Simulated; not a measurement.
# Sr2MgMoO6: the cost of one run

Computed with an electronic-structure code (DFT PBE, PAW, plane waves, scalar-relativistic, unless a step's input says otherwise).

## Step 1: The starting structure

Symmetry: P-1, No. 2, triclinic system. Conventional cell: a = 5.569 Å, b = 5.570 Å, c = 5.586 Å, α = 119.88°, β = 119.90°, γ = 90.02°. Sr (site symmetry 1) has 12 O at 2.59 to 3.00 Å in its first shell of neighbours. Mo (site symmetry -1) is surrounded by 6 O at 1.94 to 1.96 Å. Mg (site symmetry -1) has 6 O at 2.00 to 2.03 Å in its first shell of neighbours. O (site symmetry 1) is surrounded by 1 Mo at 1.96 Å and 1 Mg at 2.01 Å and 4 Sr at 2.71 to 2.86 Å. O (site symmetry 1) is surrounded by 1 Mo at 1.95 Å and 1 Mg at 2.00 Å and 3 Sr at 2.64 to 2.86 Å. Around O (site symmetry 1) lie 1 Mo at 1.94 Å and 1 Mg at 2.03 Å and 2 Sr at 2.59 to 2.67 Å.

Cell or atoms stand a little off a more symmetric structure (I4/m at a tolerance of 0.3 Å), so results at this geometry aren't those of that ideal crystal.

Coordinates:

```cif
data_structure
_symmetry_space_group_name_H-M 'P 1'
_symmetry_Int_Tables_number 1
_cell_length_a 5.5691
_cell_length_b 5.5704
_cell_length_c 5.5857
_cell_angle_alpha 119.883
_cell_angle_beta 119.901
_cell_angle_gamma 90.015
_cell_volume 122.91
loop_
_atom_site_label
_atom_site_type_symbol
_atom_site_fract_x
_atom_site_fract_y
_atom_site_fract_z
_atom_site_occupancy
Sr1 Sr 0.75150 0.25154 0.50020 1
Sr2 Sr 0.24850 0.74846 0.49980 1
Mo1 Mo 0.00000 0.00000 0.00000 1
Mg1 Mg 0.50000 0.50000 0.00000 1
O1 O 0.24080 0.23148 0.49394 1
O2 O 0.75920 0.76852 0.50606 1
O3 O 0.25862 0.21880 0.98464 1
O4 O 0.74138 0.78120 0.01536 1
O5 O 0.77728 0.26686 0.98360 1
O6 O 0.22272 0.73314 0.01640 1
```

In tables a label like O10 counts atoms in the order of input.yaml; a structure file may count by element.

Planned first: usual moment, plain SCF; no spin polarisation; spin on, no moments given (the program may seed its own), plain SCF. What is tried next depends on their ends.

A plain SCF has the search for lower states switched off and ends at the first converged state. Ends within 0.2 meV/atom and 0.1 μB count as one state.

Site moments are integrals over atomic spheres and don't add up to the total.

## Step 2: Usual moment, plain SCF

Input file input.yaml:

```yaml
crystal:
  lattice:
    - [5.56906, 0.0, 0.0]
    - [-0.00146, 5.57039, 0.0]
    - [-2.78449, -2.78367, 3.96203]
  atoms:
    - { symbol: Sr, position: [0.7515, 0.25154, 0.5002] }
    - { symbol: Sr, position: [0.2485, 0.74846, 0.4998] }
    - { symbol: Mo, position: [0.0, 0.0, 0.0], spin: 2.0 }
    - { symbol: Mg, position: [0.5, 0.5, 0.0] }
    - { symbol: O, position: [0.2408, 0.23148, 0.49394] }
    - { symbol: O, position: [0.7592, 0.76852, 0.50606] }
    - { symbol: O, position: [0.25862, 0.2188, 0.98464] }
    - { symbol: O, position: [0.74138, 0.7812, 0.01536] }
    - { symbol: O, position: [0.77728, 0.26686, 0.9836] }
    - { symbol: O, position: [0.22272, 0.73314, 0.0164] }
magnetization:
  spin_polarized: true
hamiltonian:
  xc: pbe
  pseudopotentials: { kind: paw }
basis:
  ecutwfc: 420
kpoints:
  mp_grid: { grid: [3, 3, 4] }
scf:
  occupations: { method: gaussian, width: 0.05 }
  lower_state_search: "off"
output:
  forces: true
  stress: true
```

The run is started by

```sh
$ dft run input.yaml --threads 4 --pin off --max-ram 9216MiB --backend cpu --events-out ev --progress --plain --runs-dir out
```

**Question.** How long does this run take on 4 threads of Arm Neoverse V2, shared host, and how much memory does it need?

About 6.4 s, with a peak of 0.58 GiB.
